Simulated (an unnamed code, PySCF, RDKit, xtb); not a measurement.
# Isomers of C2H10GeOSi, a sample narrowed down, part 2 of 2

Which of a sample of isomers of C2H10GeOSi is the most stable in the gas at 298.15 K, and what are its properties? The sample is small against all isomers, and the most stable one of this formula need not be in it.

xtb, the unnamed code and PySCF; isolated molecules. Earlier steps stand in the parts before.

**11. c844c at CCSD(T)/def2-SVP**

Input file input.yaml:

```yaml
crystal:
  periodic: [false, false, false]
  atoms:
    - {symbol: C, position_ang: [0.659393, -3.136924, -1.503936]}
    - {symbol: C, position_ang: [-4.202120, 0.524690, -0.186772]}
    - {symbol: Ge, position_ang: [-3.510569, -1.095127, -1.052309]}
    - {symbol: O, position_ang: [-0.681089, -2.697639, -1.492965]}
    - {symbol: Si, position_ang: [-1.169537, -1.297218, -0.721101]}
    - {symbol: H, position_ang: [1.036932, -3.333923, -0.482245]}
    - {symbol: H, position_ang: [1.331184, -2.398965, -1.982822]}
    - {symbol: H, position_ang: [0.716278, -4.075123, -2.077359]}
    - {symbol: H, position_ang: [-0.831703, -1.358261, 0.741968]}
    - {symbol: H, position_ang: [-0.438097, -0.108216, -1.277599]}
    - {symbol: H, position_ang: [-3.821386, -1.039088, -2.560134]}
    - {symbol: H, position_ang: [-4.228298, -2.328575, -0.471995]}
    - {symbol: H, position_ang: [-5.287271, 0.606352, -0.348067]}
    - {symbol: H, position_ang: [-3.719953, 1.421740, -0.602747]}
    - {symbol: H, position_ang: [-4.012465, 0.495852, 0.896471]}
basis:
  gaussian: {orbitals: def2-SVP}
correlation: {method: ccsd_t, frozen_orbitals: {O: 1, C: 1, Ge: 9, Si: 5, H: 0}}
```

Started as:

```
$ dft run input.yaml --threads 4 --pin off --max-ram 7830MiB --events-out events.jsonl --progress --plain --runs-dir runs
```

Standard output (excerpt; [...] marks lines left out):

```text
Warning: RAYON_NUM_THREADS=4 ignored (pool sized by the plan → 4); use --threads N
Functional definition: HF
  name "HF"
[...]
1419 factors; integrals over basis functions are off by at most 1.4e-3 eV
[...]
mean field -68580.19660857 eV, -2520.2757400381 hartree, gradient 2.3e-6 eV, S^2 0.000000; 0 other end points of the search recorded, 0 dependent functions left out
17 core orbitals not correlated: weight in the atoms' cores, before any rotation towards them, 1.000 or more for the frozen orbitals, at most 0.000 for the correlated occupied ones
reference -68580.19660857 eV, -2520.2757400381 hartree; 21, 21 occupied and 104, 104 virtual orbitals, 1419 factors
second order -21.97592002 eV of doubles, -0.00000000 eV of singles
cycle   1  -22.81073862 eV  change   -8.3e-1 eV  update   1.1e-1
[...]
cycle   8  -23.63500056 eV  change   -1.2e-6 eV  update   4.6e-5
perturbative correction -0.63446672 eV, -0.0233162220 hartree
Total energy: -68604.46607585 eV, -2521.1676265101 hartree
```

Wall time 26 s (4 threads of Arm Neoverse V1, shared host); peak memory 1.1 GiB.

**12. The ranking**

Energies in kcal/mol from c518a; G adds the thermal terms to the CCSD(T)/def2-SVP + MP2/def2-TZVPP - MP2/def2-SVP energy. The columns left of the relaxed level are at the tight-binding geometries.

```
label                 SMILES     spin  GFN2-xTB  HF/STO-3G  r2SCAN-D4/def2-SVP  r2SCAN-D4/def2-SVP, relaxed  HF/def2-SVP  MP2/def2-SVP  CCSD(T)/def2-SVP + MP2/def2-TZVPP - MP2/def2-SVP     G  share at equilibrium     T1
c518a  C[SiH2][O][GeH2][CH3]  singlet       0.0        0.0                 0.0                          0.0          0.0           0.0                                               0.0   0.0               100.0 %  0.010
c317b    CO[SiH2][CH2][GeH3]  singlet      22.0       19.3                31.0                         30.3         31.8          32.4                                              32.7  33.1               < 0.1 %  0.010
c844c    CO[SiH2][GeH2][CH3]  singlet      13.8       15.8                30.9                         30.0         33.4          34.4                                              33.2  34.4               < 0.1 %  0.010
```

Lowest found: c518a, `C[SiH2][O][GeH2][CH3]`, a singlet. Bond lengths: C2–Ge3 1.944 Å, Ge3–O4 1.786 Å, C1–Si5 1.866 Å, O4–Si5 1.661 Å, C1–H6 1.102 Å, C1–H7 1.102 Å, C1–H8 1.102 Å, Si5–H9 1.501 Å, Si5–H10 1.500 Å, Ge3–H11 1.542 Å, Ge3–H12 1.536 Å, C2–H13 1.100 Å, C2–H14 1.101 Å, C2–H15 1.100 Å. Some angles: C2–Ge3–O4 108.4°, Ge3–O4–Si5 135.1°, C1–Si5–O4 108.7°, C2–Ge3–H11 111.7°, C2–Ge3–H12 112.3°, O4–Ge3–H11 108.1°, O4–Ge3–H12 104.9°, Ge3–C2–H13 110.4°, Ge3–C2–H14 110.5°, Ge3–C2–H15 110.0°.

```xyz
15

C     0.8041   -0.8496   -1.4503
C     0.2167    1.3908    3.6161
Ge   -1.0294    1.4796    2.1269
O    -0.2701    0.7040    0.7084
Si    0.0591   -0.8607    0.2604
H     1.0422   -1.8737   -1.7811
H     0.1058   -0.4075   -2.1785
H     1.7337   -0.2590   -1.4681
H     1.0160   -1.4920    1.2296
H    -1.1966   -1.6817    0.2746
H    -2.3428    0.7321    2.4353
H    -1.3075    2.9241    1.6865
H     0.4242    0.3432    3.8805
H    -0.2012    1.8988    4.4988
H     1.1638    1.8793    3.3436
```

**13. Density, orbitals and dipole (PBE0/def2-SVPD)**

Input file input.yaml:

```yaml
crystal:
  periodic: [false, false, false]
  atoms:
    - {symbol: C, position_ang: [0.804146, -0.849603, -1.450305]}
    - {symbol: C, position_ang: [0.216668, 1.390751, 3.616107]}
    - {symbol: Ge, position_ang: [-1.029449, 1.479585, 2.126894]}
    - {symbol: O, position_ang: [-0.270140, 0.703994, 0.708428]}
    - {symbol: Si, position_ang: [0.059089, -0.860729, 0.260351]}
    - {symbol: H, position_ang: [1.042228, -1.873661, -1.781094]}
    - {symbol: H, position_ang: [0.105813, -0.407534, -2.178506]}
    - {symbol: H, position_ang: [1.733742, -0.258960, -1.468074]}
    - {symbol: H, position_ang: [1.016005, -1.491973, 1.229593]}
    - {symbol: H, position_ang: [-1.196557, -1.681663, 0.274646]}
    - {symbol: H, position_ang: [-2.342833, 0.732125, 2.435349]}
    - {symbol: H, position_ang: [-1.307477, 2.924122, 1.686525]}
    - {symbol: H, position_ang: [0.424188, 0.343250, 3.880472]}
    - {symbol: H, position_ang: [-0.201194, 1.898833, 4.498775]}
    - {symbol: H, position_ang: [1.163828, 1.879293, 3.343607]}
basis:
  gaussian:
    orbitals: def2-SVPD
hamiltonian:
  xc: {name: PBE0}
output: {forces: true, orbitals: {seedname: orbitals}}
```

Started as:

```
$ dft run input.yaml --threads 4 --pin off --max-ram 7830MiB --events-out events.jsonl --progress --plain --runs-dir runs
```

Standard output (excerpt; [...] marks lines left out):

```text
Warning: RAYON_NUM_THREADS=4 ignored (pool sized by the plan → 4); use --threads N
Functional definition: PBE0
  name "PBE0"
[...]
2011 factors; integrals over basis functions are off by at most 1.1e-3 eV
[...]
mean field -68654.14101292 eV, -2522.9931467767 hartree, gradient 3.5e-5 eV, S^2 0.000000; 0 other end points of the search recorded, 0 dependent functions left out
[...]
Atom 10 at    -2.342833     0.732125     2.435349 Å, force    -0.006559    -0.010259    -0.005941 eV/Å
Atom 11 at    -1.307477     2.924122     1.686525 Å, force    -0.010954     0.025800    -0.015503 eV/Å
Atom 12 at     0.424188     0.343250     3.880472 Å, force    -0.006431     0.046070    -0.005533 eV/Å
Atom 13 at    -0.201194     1.898833     4.498775 Å, force     0.023249    -0.025395    -0.037391 eV/Å
Atom 14 at     1.163828     1.879293     3.343607 Å, force    -0.042852    -0.021639     0.020072 eV/Å
Dipole moment:     0.036470     0.066596     0.188592 e Å
```

Wall time 6.6 s (4 threads of Arm Neoverse V1, shared host); peak memory 0.71 GiB.

**14. Electronic excitations (TD-PBE0/def2-SVPD)**

An in-house driver calls PySCF's response routines at TD-PBE0/def2-SVPD; it has no typed input.

Standard output:

```text
coarse grid: 54088 points
cycle   1  E = -2522.8475866592  dE = -5.079e-01  |g| = 8.832e-01  |ddm| = 4.608e+00
cycle   2  E = -2522.5128950464  dE =  3.347e-01  |g| = 1.554e+00  |ddm| = 2.816e+00
cycle   3  E = -2522.9843558745  dE = -4.715e-01  |g| = 2.053e-01  |ddm| = 2.037e+00
cycle   4  E = -2522.9926702817  dE = -8.314e-03  |g| = 4.958e-02  |ddm| = 3.116e-01
cycle   5  E = -2522.9931603169  dE = -4.900e-04  |g| = 6.993e-03  |ddm| = 6.822e-02
cycle   6  E = -2522.9931757543  dE = -1.544e-05  |g| = 1.888e-03  |ddm| = 1.482e-02
cycle   7  E = -2522.9931765287  dE = -7.744e-07  |g| = 4.766e-04  |ddm| = 2.644e-03
final grid: 112312 points
cycle   8  E = -2522.9932313592  dE = -8.006e-08  |g| = 5.273e-04  |ddm| = 5.846e-03
cycle   9  E = -2522.9932313367  dE =  2.251e-08  |g| = 6.079e-04  |ddm| = 1.380e-03
cycle  10  E = -2522.9932314226  dE = -8.594e-08  |g| = 3.330e-05  |ddm| = 6.981e-04
cycle  11  E = -2522.9932314229  dE = -2.842e-10  |g| = 9.294e-06  |ddm| = 5.712e-05
converged SCF energy = -2522.9932314229

Static polarisability (au): isotropic 85.653, principal 77.827 81.778 97.355

Singlet excitations
state   eV       nm        f      main configurations
  1   6.9098    179.4   0.00207   H->L 0.97
  2   7.2712    170.5   0.00210   H-1->L 0.94
  3   7.4350    166.8   0.01583   H->L+1 0.93
  4   7.7229    160.5   0.01969   H->L+2 0.89
  5   7.8082    158.8   0.06585   H-1->L+1 0.87
  6   7.9890    155.2   0.05839   H->L+3 0.65, H-2->L 0.18
  7   8.0287    154.4   0.02691   H-2->L 0.47, H->L+3 0.16, H->L+4 0.16
  8   8.0796    153.5   0.04604   H-1->L+2 0.72, H->L+3 0.15

Triplet excitations (Tamm-Dancoff, eV): 6.5645 6.8873 7.2276
```

The roots found:

```
excited state  energy (eV)  strength
            1        6.910    0.0021
            2        7.271    0.0021
            3        7.435    0.0158
            4        7.723    0.0197
            5        7.808    0.0659
            6        7.989    0.0584
            7        8.029    0.0269
            8        8.080    0.0460
```

**15. NMR shieldings (GIAO PBE0/pcSseg-1)**

An in-house driver calls PySCF's response routines at GIAO PBE0/pcSseg-1; it has no typed input.

Standard output:

```text
coarse grid: 54088 points
cycle   1  E = -2523.0243382469  dE = -5.422e-01  |g| = 1.201e+00  |ddm| = 3.407e+00
cycle   2  E = -2522.6680232552  dE =  3.563e-01  |g| = 1.778e+00  |ddm| = 2.003e+00
cycle   3  E = -2523.1830146013  dE = -5.150e-01  |g| = 3.351e-01  |ddm| = 1.597e+00
cycle   4  E = -2523.2025826887  dE = -1.957e-02  |g| = 7.700e-02  |ddm| = 2.627e-01
cycle   5  E = -2523.2034246397  dE = -8.420e-04  |g| = 1.130e-02  |ddm| = 5.951e-02
cycle   6  E = -2523.2034554947  dE = -3.085e-05  |g| = 3.225e-03  |ddm| = 1.383e-02
cycle   7  E = -2523.2034575974  dE = -2.103e-06  |g| = 8.122e-04  |ddm| = 2.958e-03
final grid: 112312 points
cycle   8  E = -2523.2035274319  dE =  3.774e-10  |g| = 9.420e-04  |ddm| = 1.787e-03
cycle   9  E = -2523.2035273410  dE =  9.085e-08  |g| = 1.147e-03  |ddm| = 1.580e-03
cycle  10  E = -2523.2035276165  dE = -2.754e-07  |g| = 9.268e-05  |ddm| = 8.766e-04
cycle  11  E = -2523.2035276181  dE = -1.593e-09  |g| = 1.890e-05  |ddm| = 7.517e-05
cycle  12  E = -2523.2035276181  dE = -6.548e-11  |g| = 3.887e-06  |ddm| = 1.709e-05
converged SCF energy = -2523.2035276181

GIAO shielding tensors (ppm)
atom      isotropic    diamagn.    paramagn.     s11        s22        s33       span
  0 C      184.940     255.664     -70.725    171.741    188.044    195.035     23.294
  1 C      184.903     251.792     -66.890    172.702    189.286    192.720     20.018
  2 Ge    1334.224    2754.811   -1420.587   1182.133   1319.394   1501.144    319.011
  3 O      314.267     405.394     -91.127    255.743    337.212    349.847     94.104
  4 Si     366.509     881.165    -514.656    301.471    362.226    435.829    134.358
  5 H       31.403      29.760       1.643     27.530     27.698     38.980     11.450
  6 H       30.675      31.750      -1.076     26.536     28.616     36.872     10.336
  7 H       30.684      31.660      -0.976     26.495     28.811     36.746     10.251
  8 H       26.249      31.006      -4.757     21.956     26.167     30.625      8.668
  9 H       26.266      30.490      -4.224     22.444     25.457     30.897      8.453
 10 H       26.042      28.363      -2.320     19.706     22.059     36.363     16.657
 11 H       26.147      28.373      -2.225     19.444     21.858     37.140     17.696
 12 H       30.468      30.498      -0.030     25.568     28.579     37.256     11.688
 13 H       31.126      25.319       5.808     26.422     27.378     39.579     13.157
 14 H       30.581      30.058       0.523     26.053     28.012     37.679     11.627
```

Isotropic shieldings, averaged over atoms that the bond graph makes equivalent (absolute, not shifts):

```
        atoms  shielding (ppm)
           C1            184.9
           C2            184.9
          Ge3           1334.2
           O4            314.3
          Si5            366.5
   H6, H7, H8            30.92
      H9, H10            26.26
     H11, H12            26.09
H13, H14, H15            30.73
```

**16. The cation at the same geometry (PBE0/def2-SVPD)**

Changes to input.yaml since step 13:

```diff
@@ -19,6 +19,5 @@
 basis:
-  gaussian:
-    orbitals: def2-SVPD
-hamiltonian:
-  xc: {name: PBE0}
-output: {forces: true, orbitals: {seedname: orbitals}}
+  gaussian: {orbitals: def2-SVPD}
+total_charge: 1
+magnetization: {spin_polarized: true, initial_magnetization: 1}
+hamiltonian: {xc: {name: PBE0}}
```

Started as:

```
$ dft run input.yaml --threads 4 --pin off --max-ram 7830MiB --events-out events.jsonl --progress --plain --runs-dir runs
```

Standard output (excerpt; [...] marks lines left out):

```text
Warning: RAYON_NUM_THREADS=4 ignored (pool sized by the plan → 4); use --threads N
[... 2 set-up lines as earlier in the session ...]
[...]
1852 factors; their error is unknown
[...]
mean field -68644.28036112 eV, -2522.6307745067 hartree, gradient 8.9e-6 eV, S^2 0.758972; 5 other end points of the search recorded, 0 dependent functions left out
reference -68644.28040152 eV, -2522.6307759916 hartree; 38, 37 occupied and 167, 168 virtual orbitals, 1852 factors
Total energy: -68644.28040152 eV, -2522.6307759916 hartree
```

Wall time 29 s (4 threads of Arm Neoverse V1, shared host); peak memory 1.4 GiB.

Difference from the parent: 9.86 eV.

**17. The anion at the same geometry (PBE0/def2-SVPD)**

Changes to input.yaml since step 16:

```diff
@@ -19,5 +19,11 @@
 basis:
-  gaussian: {orbitals: def2-SVPD}
-total_charge: 1
-magnetization: {spin_polarized: true, initial_magnetization: 1}
-hamiltonian: {xc: {name: PBE0}}
+  gaussian:
+    orbitals: def2-SVPD
+total_charge: -1
+magnetization:
+  spin_polarized: true
+  initial_magnetization: 1
+hamiltonian:
+  xc: pbe0
+scf:
+  lower_state_search: "off"
```

Started as:

```
$ dft run input.yaml --threads 4 --pin off --max-ram 7830MiB --events-out events.jsonl --progress --plain --runs-dir runs
```

Standard output (excerpt; [...] marks lines left out):

```text
Warning: RAYON_NUM_THREADS=4 ignored (pool sized by the plan → 4); use --threads N
[... 2 set-up lines as earlier in the session ...]
[...]
1852 factors; their error is unknown
[...]
mean field -68652.64373994 eV, -2522.9381230095 hartree, gradient 5.5e-6 eV, S^2 0.750432; 0 other end points of the search recorded, 0 dependent functions left out
reference -68652.64378902 eV, -2522.9381248131 hartree; 39, 38 occupied and 166, 167 virtual orbitals, 1852 factors
Total energy: -68652.64378902 eV, -2522.9381248131 hartree
Checks for a lower state left out: stability, starts, cluster_reference, orbital_swaps, neighbouring_geometries, increment
```

It took 11 s on 4 threads of Arm Neoverse V1, shared host; peak memory 0.96 GiB.

Parent less the species with the added electron: -1.50 eV. The extra electron isn't bound at this geometry, so the number measures the basis, not the molecule.

**18. The triplet at the same geometry (PBE0/def2-SVPD)**

Input file input.yaml:

```yaml
crystal:
  periodic: [false, false, false]
  atoms:
    - symbol: C
      position_ang: [0.804146, -0.849603, -1.450305]
    - symbol: C
      position_ang: [0.216668, 1.390751, 3.616107]
    - symbol: Ge
      position_ang: [-1.029449, 1.479585, 2.126894]
    - symbol: O
      position_ang: [-0.270140, 0.703994, 0.708428]
    - symbol: Si
      position_ang: [0.059089, -0.860729, 0.260351]
    - symbol: H
      position_ang: [1.042228, -1.873661, -1.781094]
    - symbol: H
      position_ang: [0.105813, -0.407534, -2.178506]
    - symbol: H
      position_ang: [1.733742, -0.258960, -1.468074]
    - symbol: H
      position_ang: [1.016005, -1.491973, 1.229593]
    - symbol: H
      position_ang: [-1.196557, -1.681663, 0.274646]
    - symbol: H
      position_ang: [-2.342833, 0.732125, 2.435349]
    - symbol: H
      position_ang: [-1.307477, 2.924122, 1.686525]
    - symbol: H
      position_ang: [0.424188, 0.343250, 3.880472]
    - symbol: H
      position_ang: [-0.201194, 1.898833, 4.498775]
    - symbol: H
      position_ang: [1.163828, 1.879293, 3.343607]
basis:
  gaussian: {orbitals: def2-SVPD}
magnetization: {spin_polarized: true, initial_magnetization: 2}
hamiltonian: {xc: pbe0}
```

Started as:

```
$ dft run input.yaml --threads 4 --pin off --max-ram 7830MiB --events-out events.jsonl --progress --plain --runs-dir runs
```

Standard output (excerpt; [...] marks lines left out):

```text
Warning: RAYON_NUM_THREADS=4 ignored (pool sized by the plan → 4); use --threads N
[... 2 set-up lines as earlier in the session ...]
[...]
1852 factors; their error is unknown
[...]
mean field -68647.54269711 eV, -2522.7506631433 hartree, gradient 1.2e-5 eV, S^2 2.007794; 6 other end points of the search recorded, 0 dependent functions left out
reference -68647.54274452 eV, -2522.7506648853 hartree; 39, 37 occupied and 166, 168 virtual orbitals, 1852 factors
Total energy: -68647.54274452 eV, -2522.7506648853 hartree
```

Run time: 30 s. Hardware: 4 threads of Arm Neoverse V1, shared host; peak memory 1.4 GiB.

It lies 6.60 eV above the singlet.

**19. Results**

The summary covers parts 1 to 2.

| quantity | value |
| --- | --- |
| lowest structure found | C[SiH2][O][GeH2][CH3], singlet |
| next finalist | CO[SiH2][CH2][GeH3], singlet, 33.1 kcal/mol higher in G |
| share at equilibrium, among the finalists | 100.0 % |
| funnel | 30 starts, 30 minima at GFN2-xTB, 12 screening runs, 3 relaxed, 3 ranked |
| dipole moment (PBE0/def2-SVPD) | 0.98 D |
| HOMO energy (PBE0/def2-SVPD) | -8.04 eV |
| LUMO energy (PBE0/def2-SVPD) | 0.29 eV |
| HOMO–LUMO gap (PBE0/def2-SVPD) | 8.33 eV |
| lowest excitation (TD-PBE0/def2-SVPD) | 6.91 eV (f = 0.002) |
| strongest of the states computed, same level | 7.81 eV (f = 0.066) |
| lowest triplet excitation, same level, Tamm-Dancoff | 6.56 eV |
| vertical ionisation energy | 9.86 eV |
| vertical electron affinity | -1.50 eV (unbound: the value depends on the basis) |
| vertical triplet less singlet | +6.60 eV |

`C[SiH2][O][GeH2][CH3]` comes out lowest. Among the finalists first place is clear (33.1 kcal/mol); structures outside the list aren't covered. GFN2-xTB, HF/STO-3G, r2SCAN-D4/def2-SVP, r2SCAN-D4/def2-SVP, relaxed, HF/def2-SVP and MP2/def2-SVP already put its bonding pattern lowest among the structures in one piece. 5 minima inside the window were never screened. The search is not exhaustive (a finite list of starts, one conformer a finalist), so a lower isomer can't be ruled out. Only 10 drawn patterns were tried, so whole families of isomers are missing, and the result ranks this sample alone.
